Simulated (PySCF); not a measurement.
# Pa⁵¹⁺, Pa⁵²⁺: ionisation energy in even-tempered 18s14p8d4f3g

Each state of protactinium is computed at each level; their differences give the ionisation energy. How far do the methods differ?

The numbers are computed with PySCF 2.14.0 (unrestricted determinants in a Gaussian basis, no spin-orbit coupling in the energies), except any that are marked as measured or tabulated.

## Step 1: Starting point

```
Element                                   : protactinium (Z = 91)
Basis                                     : an even-tempered Gaussian basis (18 s from 6.9 bohr⁻², ratio 2.5; 14 p from 9 bohr⁻², ratio 2.5; 8 d from 9 bohr⁻², ratio 2.5; 4 f from 38 bohr⁻², ratio 2.7; 3 g from 57 bohr⁻², ratio 2.7)
Hamiltonian                               : scalar relativity by spin-free X2C-1e
State 1                                   : Pa⁵¹⁺: [Kr] 4d4, high-spin 5D determinant
State 2                                   : Pa⁵²⁺: [Kr] 4d3, high-spin 4F determinant
Methods                                   : UHF, LDA, PBE, PBE0, r2SCAN, MP2
Core shells frozen in the correlated runs : outer shells: [Ar] 3d10 (for Pa⁵¹⁺)
```

Outer shells as boxes (Hund's rule):

Pa51+ [Kr] 4d4
```
[Kr] core
4d [↑ ][↑ ][↑ ][↑ ][  ]
```

Pa52+ [Kr] 4d3
```
[Kr] core
4d [↑ ][↑ ][↑ ][  ][  ]
```

The runs were made by one driver on top of PySCF. The scripts below sum up each run's settings (the driver also hands on starting orbitals that pick excited configurations, and frozen orbitals as a list rather than a count), and the logs come from the driver's own runs. The driver starts from symmetry-adapted Hartree-Fock orbitals, holds the occupation by maximum overlap and uses a logarithmic radial grid for functionals, so a plain start would take other cycles.

The integrals over 155 functions and the set-up took 2.1 s of CPU time.

## Step 2: Pa⁵¹⁺

**UHF**

input.py reads:

```python
from pyscf import gto, scf, dft, mp, cc
mol = gto.M(atom="Pa 0 0 0", charge=51, spin=4, symmetry="D2h",
            basis=gto.etbs([(0, 18, 6.9, 2.5), (1, 14, 9, 2.5), (2, 8, 9, 2.5), (3, 4, 38, 2.7), (4, 3, 57, 2.7)]),
            nucmod="G")
mf = scf.UHF(mol).sfx2c1e()
mf.irrep_nelec = {'Ag': (7, 6), 'B1g': (2, 1), 'B2g': (2, 1), 'B3g': (2, 1), 'B1u': (3, 3), 'B2u': (3, 3), 'B3u': (3, 3)}
mf.kernel()
```

What it wrote:

```text
damping factor = 0
level_shift factor = 0
DIIS = <class 'pyscf.scf.diis.CDIIS'>
diis_start_cycle = 1
diis_space = 10
diis_damp = 0
SCF conv_tol = 1e-09
SCF conv_tol_grad = None
number electrons alpha = 22  beta = 18
cycle= 1 E= -25321.0899012092  delta_E= -0.00607  |g|= 0.0439  |ddm|= 0.0276
cycle= 2 E= -25321.0899422762  delta_E= -4.11e-05  |g|= 0.00407  |ddm|= 0.0023
cycle= 3 E= -25321.0899427082  delta_E= -4.32e-07  |g|= 0.000123  |ddm|= 0.000272
cycle= 4 E= -25321.0899427085  delta_E= -3.02e-10  |g|= 8.33e-06  |ddm|= 7.69e-06
converged SCF energy = -25321.0899427085  <S^2> = 6.0001862  2S+1 = 5.0000745
```

CPU time 26 s on a shared host, the integrals not counted.

The occupied shells:

```csv
shell,electrons,mean orbital energy (eV),spread (eV),rms radius (bohr)
1s α,1,-115908.8,0,0.0155
1s β,1,-115908.4,0,0.0155
2s α,1,-23896.5,0,0.0628
2s β,1,-23884.6,0,0.0628
2p α,3,-20508.1,0.720,0.0591
2p β,3,-20495.3,3.128,0.0591
3s α,1,-7977.2,0,0.159
3s β,1,-7971.8,0,0.159
3p α,3,-7010.0,3.148,0.162
3p β,3,-7003.6,4.906,0.162
3d α,5,-6111.8,8.353,0.148
3d β,5,-6098.9,5.762,0.148
4s α,1,-3665.3,0,0.320
4s β,1,-3634.0,0,0.320
4p α,3,-3303.3,4.445,0.338
4p β,3,-3266.7,6.773,0.338
4d α,4,-2944.8,5.903,0.337
```

⟨S²⟩ = 6.000, ⟨L²⟩ = 6.00.

Spin-orbit constants on these orbitals (cm⁻¹; bare nucleus, screened nucleus, mean field): 4d 200100, 178100, 174700. To first order in LS coupling the lowest level has J = 0 and lies 32.5 eV below the centre of the term.

Spin-orbit coupling is strong in this species (close to jj coupling), so the high-spin LS determinant is a model state, not a physical level.

**LDA**

input.py differs from the last one in:

```diff
@@ -4,3 +4,3 @@
             nucmod="G")
-mf = scf.UHF(mol).sfx2c1e()
+mf = dft.UKS(mol, xc="LDA,VWN").sfx2c1e()
 mf.irrep_nelec = {'Ag': (7, 6), 'B1g': (2, 1), 'B2g': (2, 1), 'B3g': (2, 1), 'B1u': (3, 3), 'B2u': (3, 3), 'B3u': (3, 3)}
```

What it wrote:

```text
damping factor = 0
level_shift factor = 0
DIIS = <class 'pyscf.scf.diis.CDIIS'>
diis_start_cycle = 1
diis_space = 10
diis_damp = 0
SCF conv_tol = 1e-09
SCF conv_tol_grad = None
number electrons alpha = 22  beta = 18
XC functionals = LDA,VWN
    P. A. M. Dirac.,  Math. Proc. Cambridge Philos. Soc. 26, 376 (1930)
    F. Bloch.,  Z. Phys. 57, 545 (1929)
    S. H. Vosko, L. Wilk, and M. Nusair.,  Can. J. Phys. 58, 1200 (1980)
cycle= 1 E= -25309.4738133017  delta_E= -0.0468  |g|= 0.119  |ddm|= 0.0668
cycle= 2 E= -25309.4738404119  delta_E= -2.71e-05  |g|= 0.0123  |ddm|= 0.0023
cycle= 3 E= -25309.4738409426  delta_E= -5.31e-07  |g|= 0.000986  |ddm|= 0.000369
cycle= 4 E= -25309.4738409477  delta_E= -5.09e-09  |g|= 2.23e-05  |ddm|= 4.63e-05
cycle= 5 E= -25309.4738409477  delta_E= -5.09e-11  |g|= 8.32e-08  |ddm|= 1.38e-06
converged SCF energy = -25309.4738409477  <S^2> = 6.0000116  2S+1 = 5.0000046
```

CPU time 4 s on a shared host, the integrals not counted.

**PBE**

input.py differs from the last one in:

```diff
@@ -4,3 +4,3 @@
             nucmod="G")
-mf = dft.UKS(mol, xc="LDA,VWN").sfx2c1e()
+mf = dft.UKS(mol, xc="PBE").sfx2c1e()
 mf.irrep_nelec = {'Ag': (7, 6), 'B1g': (2, 1), 'B2g': (2, 1), 'B3g': (2, 1), 'B1u': (3, 3), 'B2u': (3, 3), 'B3u': (3, 3)}
```

What it wrote:

```text
damping factor = 0
level_shift factor = 0
DIIS = <class 'pyscf.scf.diis.CDIIS'>
diis_start_cycle = 1
diis_space = 10
diis_damp = 0
SCF conv_tol = 1e-09
SCF conv_tol_grad = None
number electrons alpha = 22  beta = 18
XC functionals = PBE
    J. P. Perdew, K. Burke, and M. Ernzerhof.,  Phys. Rev. Lett. 77, 3865 (1996)
    J. P. Perdew, K. Burke, and M. Ernzerhof.,  Phys. Rev. Lett. 78, 1396 (1997)
    J. P. Perdew, K. Burke, and M. Ernzerhof.,  Phys. Rev. Lett. 77, 3865 (1996)
    J. P. Perdew, K. Burke, and M. Ernzerhof.,  Phys. Rev. Lett. 78, 1396 (1997)
cycle= 1 E= -25325.9134368687  delta_E= -0.0389  |g|= 0.0525  |ddm|= 0.0491
cycle= 2 E= -25325.9134497706  delta_E= -1.29e-05  |g|= 0.00339  |ddm|= 0.00307
cycle= 3 E= -25325.9134498538  delta_E= -8.32e-08  |g|= 0.000454  |ddm|= 0.000245
cycle= 4 E= -25325.9134498548  delta_E= -1.03e-09  |g|= 1.33e-05  |ddm|= 1.96e-05
cycle= 5 E= -25325.9134498548  delta_E= -1.82e-11  |g|= 1.28e-07  |ddm|= 2.91e-07
converged SCF energy = -25325.9134498548  <S^2> = 6.0000216  2S+1 = 5.0000086
```

It used 5.5 s of CPU time after the integrals (shared host).

**PBE0**

input.py differs from the last one in:

```diff
@@ -4,3 +4,3 @@
             nucmod="G")
-mf = dft.UKS(mol, xc="PBE").sfx2c1e()
+mf = dft.UKS(mol, xc="PBE0").sfx2c1e()
 mf.irrep_nelec = {'Ag': (7, 6), 'B1g': (2, 1), 'B2g': (2, 1), 'B3g': (2, 1), 'B1u': (3, 3), 'B2u': (3, 3), 'B3u': (3, 3)}
```

What it wrote:

```text
damping factor = 0
level_shift factor = 0
DIIS = <class 'pyscf.scf.diis.CDIIS'>
diis_start_cycle = 1
diis_space = 10
diis_damp = 0
SCF conv_tol = 1e-09
SCF conv_tol_grad = None
number electrons alpha = 22  beta = 18
XC functionals = PBE0
    C. Adamo and V. Barone.,  J. Chem. Phys. 110, 6158 (1999)
    M. Ernzerhof and G. E. Scuseria.,  J. Chem. Phys. 110, 5029 (1999)
cycle= 1 E= -25325.2929019351  delta_E= -0.0234  |g|= 0.043  |ddm|= 0.0401
cycle= 2 E= -25325.2929097546  delta_E= -7.82e-06  |g|= 0.00219  |ddm|= 0.00209
cycle= 3 E= -25325.2929097858  delta_E= -3.12e-08  |g|= 0.000297  |ddm|= 0.000131
cycle= 4 E= -25325.2929097863  delta_E= -4.51e-10  |g|= 1.22e-05  |ddm|= 1.23e-05
converged SCF energy = -25325.2929097863  <S^2> = 6.0000461  2S+1 = 5.0000184
```

It used 8.1 s of CPU time after the integrals (shared host).

**r2SCAN**

input.py differs from the last one in:

```diff
@@ -4,3 +4,3 @@
             nucmod="G")
-mf = dft.UKS(mol, xc="PBE0").sfx2c1e()
+mf = dft.UKS(mol, xc="R2SCAN").sfx2c1e()
 mf.irrep_nelec = {'Ag': (7, 6), 'B1g': (2, 1), 'B2g': (2, 1), 'B3g': (2, 1), 'B1u': (3, 3), 'B2u': (3, 3), 'B3u': (3, 3)}
```

What it wrote:

```text
damping factor = 0
level_shift factor = 0
DIIS = <class 'pyscf.scf.diis.CDIIS'>
diis_start_cycle = 1
diis_space = 10
diis_damp = 0
SCF conv_tol = 1e-09
SCF conv_tol_grad = None
number electrons alpha = 22  beta = 18
XC functionals = R2SCAN
    J. W. Furness, A. D. Kaplan, J. Ning, J. P. Perdew, and J. Sun.,  J. Phys. Chem. Lett. 11, 8208-8215 (2020)
    J. W. Furness, A. D. Kaplan, J. Ning, J. P. Perdew, and J. Sun.,  J. Phys. Chem. Lett. 11, 9248-9248 (2020)
    J. W. Furness, A. D. Kaplan, J. Ning, J. P. Perdew, and J. Sun.,  J. Phys. Chem. Lett. 11, 8208-8215 (2020)
    J. W. Furness, A. D. Kaplan, J. Ning, J. P. Perdew, and J. Sun.,  J. Phys. Chem. Lett. 11, 9248-9248 (2020)
cycle= 1 E= -25325.4080507218  delta_E= -0.0206  |g|= 0.052  |ddm|= 0.0521
cycle= 2 E= -25325.4080592308  delta_E= -8.51e-06  |g|= 0.00314  |ddm|= 0.0011
cycle= 3 E= -25325.4080592817  delta_E= -5.09e-08  |g|= 0.000403  |ddm|= 0.000125
cycle= 4 E= -25325.4080592825  delta_E= -7.46e-10  |g|= 1.26e-05  |ddm|= 1.53e-05
converged SCF energy = -25325.4080592825  <S^2> = 6.000061  2S+1 = 5.0000244
```

It used 12 s of CPU time after the integrals (shared host).

**MP2 (outer shells)**

input.py differs from the last one in:

```diff
@@ -4,4 +4,5 @@
             nucmod="G")
-mf = dft.UKS(mol, xc="R2SCAN").sfx2c1e()
+mf = scf.UHF(mol).sfx2c1e()
 mf.irrep_nelec = {'Ag': (7, 6), 'B1g': (2, 1), 'B2g': (2, 1), 'B3g': (2, 1), 'B1u': (3, 3), 'B2u': (3, 3), 'B3u': (3, 3)}
 mf.kernel()
+mp.UMP2(mf, frozen=14).kernel()
```

This step left no log, only its results.

It used 6.8 s of CPU time after the integrals (shared host).

With 12 electrons correlated, the MP2 correlation energy is -0.29674 hartree (-0.09483 same spin, -0.20191 opposite spin); the SCS form gives -0.27390. Largest pairs of shells: 4p-4d -0.1228, 4p-4p -0.0992, 4s-4p -0.0284, 4d-4d -0.0231, 4s-4d -0.0185.

Radial density 4πr²ρ of Pa⁵¹⁺ at UHF, without picture-change correction:

```csv
r (bohr),density,spin density
0.000340,10.2,0.000
0.000572,18.9,0.000
0.000962,33.8,-0.001
0.00162,57.6,-0.001
0.00272,90.7,-0.001
0.00458,125,-0.002
0.00770,140,-0.001
0.0130,123,0.011
0.0218,122,0.136
0.0367,173,1.100
0.0617,146,4.885
0.104,155,6.187
0.174,97.3,0.383
0.293,59.7,17.070
0.493,10.1,3.406
0.830,0.0307,0.015
```

## Step 3: Pa⁵²⁺, method by method

**UHF**

input.py reads:

```python
from pyscf import gto, scf, dft, mp, cc
mol = gto.M(atom="Pa 0 0 0", charge=52, spin=3, symmetry="D2h",
            basis=gto.etbs([(0, 18, 6.9, 2.5), (1, 14, 9, 2.5), (2, 8, 9, 2.5), (3, 4, 38, 2.7), (4, 3, 57, 2.7)]),
            nucmod="G")
mf = scf.UHF(mol).sfx2c1e()
mf.irrep_nelec = {'Ag': (6, 6), 'B1g': (2, 1), 'B2g': (2, 1), 'B3g': (2, 1), 'B1u': (3, 3), 'B2u': (3, 3), 'B3u': (3, 3)}
mf.kernel()
```

What it wrote:

```text
damping factor = 0
level_shift factor = 0
DIIS = <class 'pyscf.scf.diis.CDIIS'>
diis_start_cycle = 1
diis_space = 10
diis_damp = 0
SCF conv_tol = 1e-09
SCF conv_tol_grad = None
number electrons alpha = 21  beta = 18
cycle= 1 E= -25213.0021017468  delta_E= -0.00799  |g|= 0.049  |ddm|= 0.0242
cycle= 2 E= -25213.0021614586  delta_E= -5.97e-05  |g|= 0.00474  |ddm|= 0.00206
cycle= 3 E= -25213.0021620248  delta_E= -5.66e-07  |g|= 9.27e-05  |ddm|= 0.00022
cycle= 4 E= -25213.0021620248  delta_E= -6.18e-11  |g|= 1.14e-05  |ddm|= 2.66e-06
converged SCF energy = -25213.0021620248  <S^2> = 3.7503208  2S+1 = 4.0001604
```

CPU time 25 s on a shared host, the integrals not counted.

The occupied shells:

```csv
shell,electrons,mean orbital energy (eV),spread (eV),rms radius (bohr)
1s α,1,-116012.2,0,0.0155
1s β,1,-116012.0,0,0.0155
2s α,1,-23996.8,0,0.0628
2s β,1,-23987.8,0,0.0628
2p α,3,-20608.4,0,0.0591
2p β,3,-20598.7,0,0.0591
3s α,1,-8067.9,0,0.158
3s β,1,-8063.8,0,0.158
3p α,3,-7100.2,0,0.162
3p β,3,-7095.4,0,0.162
3d α,5,-6202.4,8.414,0.148
3d β,5,-6192.6,2.490,0.148
4s α,1,-3734.7,0,0.319
4s β,1,-3711.0,0,0.319
4p α,3,-3369.5,0,0.337
4p β,3,-3341.9,0,0.337
4d α,3,-3017.4,0,0.335
```

⟨S²⟩ = 3.750, ⟨L²⟩ = 12.00.

Spin-orbit constants on these orbitals (cm⁻¹; bare nucleus, screened nucleus, mean field): 4d 202600, 180400, 177000. To first order in LS coupling the lowest level has J = 3/2 and lies 43.9 eV below the centre of the term.

Spin-orbit coupling is strong in this species (close to jj coupling), so the high-spin LS determinant is a model state, not a physical level.

**LDA**

input.py differs from the last one in:

```diff
@@ -4,3 +4,3 @@
             nucmod="G")
-mf = scf.UHF(mol).sfx2c1e()
+mf = dft.UKS(mol, xc="LDA,VWN").sfx2c1e()
 mf.irrep_nelec = {'Ag': (6, 6), 'B1g': (2, 1), 'B2g': (2, 1), 'B3g': (2, 1), 'B1u': (3, 3), 'B2u': (3, 3), 'B3u': (3, 3)}
```

What it wrote:

```text
damping factor = 0
level_shift factor = 0
DIIS = <class 'pyscf.scf.diis.CDIIS'>
diis_start_cycle = 1
diis_space = 10
diis_damp = 0
SCF conv_tol = 1e-09
SCF conv_tol_grad = None
number electrons alpha = 21  beta = 18
XC functionals = LDA,VWN
    P. A. M. Dirac.,  Math. Proc. Cambridge Philos. Soc. 26, 376 (1930)
    F. Bloch.,  Z. Phys. 57, 545 (1929)
    S. H. Vosko, L. Wilk, and M. Nusair.,  Can. J. Phys. 58, 1200 (1980)
cycle= 1 E= -25201.3432063341  delta_E= -0.0431  |g|= 0.112  |ddm|= 0.0555
cycle= 2 E= -25201.3432234697  delta_E= -1.71e-05  |g|= 0.012  |ddm|= 0.0019
cycle= 3 E= -25201.3432239564  delta_E= -4.87e-07  |g|= 0.000921  |ddm|= 0.000358
cycle= 4 E= -25201.3432239607  delta_E= -4.25e-09  |g|= 1.67e-05  |ddm|= 4.15e-05
cycle= 5 E= -25201.3432239607  delta_E=    0  |g|= 5.89e-08  |ddm|= 1.13e-06
converged SCF energy = -25201.3432239607  <S^2> = 3.7500151  2S+1 = 4.0000076
```

CPU time 4 s on a shared host, the integrals not counted.

**PBE**

input.py differs from the last one in:

```diff
@@ -4,3 +4,3 @@
             nucmod="G")
-mf = dft.UKS(mol, xc="LDA,VWN").sfx2c1e()
+mf = dft.UKS(mol, xc="PBE").sfx2c1e()
 mf.irrep_nelec = {'Ag': (6, 6), 'B1g': (2, 1), 'B2g': (2, 1), 'B3g': (2, 1), 'B1u': (3, 3), 'B2u': (3, 3), 'B3u': (3, 3)}
```

What it wrote:

```text
damping factor = 0
level_shift factor = 0
DIIS = <class 'pyscf.scf.diis.CDIIS'>
diis_start_cycle = 1
diis_space = 10
diis_damp = 0
SCF conv_tol = 1e-09
SCF conv_tol_grad = None
number electrons alpha = 21  beta = 18
XC functionals = PBE
    J. P. Perdew, K. Burke, and M. Ernzerhof.,  Phys. Rev. Lett. 77, 3865 (1996)
    J. P. Perdew, K. Burke, and M. Ernzerhof.,  Phys. Rev. Lett. 78, 1396 (1997)
    J. P. Perdew, K. Burke, and M. Ernzerhof.,  Phys. Rev. Lett. 77, 3865 (1996)
    J. P. Perdew, K. Burke, and M. Ernzerhof.,  Phys. Rev. Lett. 78, 1396 (1997)
cycle= 1 E= -25217.7899817336  delta_E= -0.0359  |g|= 0.0373  |ddm|= 0.0386
cycle= 2 E= -25217.7899854547  delta_E= -3.72e-06  |g|= 0.00221  |ddm|= 0.00262
cycle= 3 E= -25217.7899854902  delta_E= -3.55e-08  |g|= 0.000398  |ddm|= 0.000194
cycle= 4 E= -25217.789985491  delta_E= -7.82e-10  |g|= 4.54e-06  |ddm|= 1.71e-05
converged SCF energy = -25217.789985491  <S^2> = 3.7500338  2S+1 = 4.0000169
```

CPU time 4.5 s on a shared host, the integrals not counted.

**PBE0**

input.py differs from the last one in:

```diff
@@ -4,3 +4,3 @@
             nucmod="G")
-mf = dft.UKS(mol, xc="PBE").sfx2c1e()
+mf = dft.UKS(mol, xc="PBE0").sfx2c1e()
 mf.irrep_nelec = {'Ag': (6, 6), 'B1g': (2, 1), 'B2g': (2, 1), 'B3g': (2, 1), 'B1u': (3, 3), 'B2u': (3, 3), 'B3u': (3, 3)}
```

What it wrote:

```text
damping factor = 0
level_shift factor = 0
DIIS = <class 'pyscf.scf.diis.CDIIS'>
diis_start_cycle = 1
diis_space = 10
diis_damp = 0
SCF conv_tol = 1e-09
SCF conv_tol_grad = None
number electrons alpha = 21  beta = 18
XC functionals = PBE0
    C. Adamo and V. Barone.,  J. Chem. Phys. 110, 6158 (1999)
    M. Ernzerhof and G. E. Scuseria.,  J. Chem. Phys. 110, 5029 (1999)
cycle= 1 E= -25217.1598208042  delta_E= -0.0212  |g|= 0.0296  |ddm|= 0.0303
cycle= 2 E= -25217.1598243057  delta_E= -3.5e-06  |g|= 0.0015  |ddm|= 0.00179
cycle= 3 E= -25217.1598243208  delta_E= -1.51e-08  |g|= 0.000254  |ddm|= 9.58e-05
cycle= 4 E= -25217.1598243211  delta_E= -3.31e-10  |g|= 4.7e-06  |ddm|= 1.03e-05
converged SCF energy = -25217.1598243211  <S^2> = 3.7500777  2S+1 = 4.0000388
```

CPU time 8 s on a shared host, the integrals not counted.

**r2SCAN**

input.py differs from the last one in:

```diff
@@ -4,3 +4,3 @@
             nucmod="G")
-mf = dft.UKS(mol, xc="PBE0").sfx2c1e()
+mf = dft.UKS(mol, xc="R2SCAN").sfx2c1e()
 mf.irrep_nelec = {'Ag': (6, 6), 'B1g': (2, 1), 'B2g': (2, 1), 'B3g': (2, 1), 'B1u': (3, 3), 'B2u': (3, 3), 'B3u': (3, 3)}
```

What it wrote:

```text
damping factor = 0
level_shift factor = 0
DIIS = <class 'pyscf.scf.diis.CDIIS'>
diis_start_cycle = 1
diis_space = 10
diis_damp = 0
SCF conv_tol = 1e-09
SCF conv_tol_grad = None
number electrons alpha = 21  beta = 18
XC functionals = R2SCAN
    J. W. Furness, A. D. Kaplan, J. Ning, J. P. Perdew, and J. Sun.,  J. Phys. Chem. Lett. 11, 8208-8215 (2020)
    J. W. Furness, A. D. Kaplan, J. Ning, J. P. Perdew, and J. Sun.,  J. Phys. Chem. Lett. 11, 9248-9248 (2020)
    J. W. Furness, A. D. Kaplan, J. Ning, J. P. Perdew, and J. Sun.,  J. Phys. Chem. Lett. 11, 8208-8215 (2020)
    J. W. Furness, A. D. Kaplan, J. Ning, J. P. Perdew, and J. Sun.,  J. Phys. Chem. Lett. 11, 9248-9248 (2020)
cycle= 1 E= -25217.2828498003  delta_E= -0.0191  |g|= 0.0412  |ddm|= 0.0463
cycle= 2 E= -25217.2828532695  delta_E= -3.47e-06  |g|= 0.00274  |ddm|= 0.000749
cycle= 3 E= -25217.2828533058  delta_E= -3.63e-08  |g|= 0.000424  |ddm|= 0.000115
cycle= 4 E= -25217.2828533065  delta_E= -7.68e-10  |g|= 4.84e-06  |ddm|= 1.51e-05
converged SCF energy = -25217.2828533065  <S^2> = 3.7501037  2S+1 = 4.0000518
```

It used 12 s of CPU time after the integrals (shared host).

**MP2 (outer shells)**

input.py differs from the last one in:

```diff
@@ -4,4 +4,5 @@
             nucmod="G")
-mf = dft.UKS(mol, xc="R2SCAN").sfx2c1e()
+mf = scf.UHF(mol).sfx2c1e()
 mf.irrep_nelec = {'Ag': (6, 6), 'B1g': (2, 1), 'B2g': (2, 1), 'B3g': (2, 1), 'B1u': (3, 3), 'B2u': (3, 3), 'B3u': (3, 3)}
 mf.kernel()
+mp.UMP2(mf, frozen=14).kernel()
```

The driver printed no log here.

CPU time 6.8 s on a shared host, the integrals not counted.

With 11 electrons correlated, the MP2 correlation energy is -0.29445 hartree (-0.08389 same spin, -0.21056 opposite spin); the SCS form gives -0.28063. Largest pairs of shells: 4p-4p -0.1300, 4p-4d -0.1014, 4s-4p -0.0307, 4s-4d -0.0153, 4d-4d -0.0106.

Radial density 4πr²ρ of Pa⁵²⁺ at UHF, without picture-change correction:

```csv
r (bohr),density,spin density
0.000340,10.2,0.000
0.000572,18.9,0.000
0.000962,33.8,0.000
0.00162,57.6,-0.001
0.00272,90.7,-0.001
0.00458,125,-0.001
0.00770,140,-0.001
0.0130,123,0.009
0.0218,122,0.104
0.0367,173,0.838
0.0617,145,3.715
0.104,154,4.678
0.174,97.1,0.313
0.293,55.8,12.916
0.493,8.98,2.467
0.830,0.0258,0.011
```

## Step 4: Orbital energies side by side

Highest occupied Hartree-Fock shell of each state: Pa⁵¹⁺ 4d α at -2944.8 eV; Pa⁵²⁺ 4d α at -3017.4 eV.

## Step 5: The energy differences

Ionisation energy: Pa⁵¹⁺ [Kr] 4d4 (5D) → Pa⁵²⁺ [Kr] 4d3 (4F).

```csv
method,value (eV),less the reference (eV),"CPU time, both states (s)"
UHF,2941.2,-26.8,51
LDA,2942.4,-25.6,8
PBE,2942.2,-25.8,10
PBE0,2942.5,-25.5,16
r2SCAN,2942.2,-25.8,24
MP2 (outer shells),2941.3,-26.7,64
SCS-MP2 (outer shells),2941.0,-27.0,64
```

Reference: 2968 ± 4 eV (theoretical estimate listed by NIST; NIST Atomic Spectra Database, ionization energies). Spin-orbit coupling is strong in these open shells (close to jj coupling). The scalar numbers leave it out, so it can dominate the gap to the real levels. For this ion Breit and QED terms and the two-electron picture change, all absent here, are large against electron correlation.

Times are CPU seconds on a shared host without the integrals; correlated rows include their Hartree-Fock run, whose time holds the symmetry-adapted start and any spin-orbit constants, while functionals begin from orbitals already made.

## Step 6: Results

| quantity | value |
| --- | --- |
| ionisation energy, Pa⁵¹⁺ | UHF 2941.2, MP2 (outer shells) 2941.3 eV; reference 2968 ± 4 |

What this shows: The methods span 1.416 eV, from SCS-MP2 (outer shells) (2941.0) to PBE0 (2942.5). The reference is uncertain or not like for like (spin-orbit coupling or other relativistic terms), so no ranking of close methods is drawn. All values hold for this basis alone; no basis-set limit was taken.
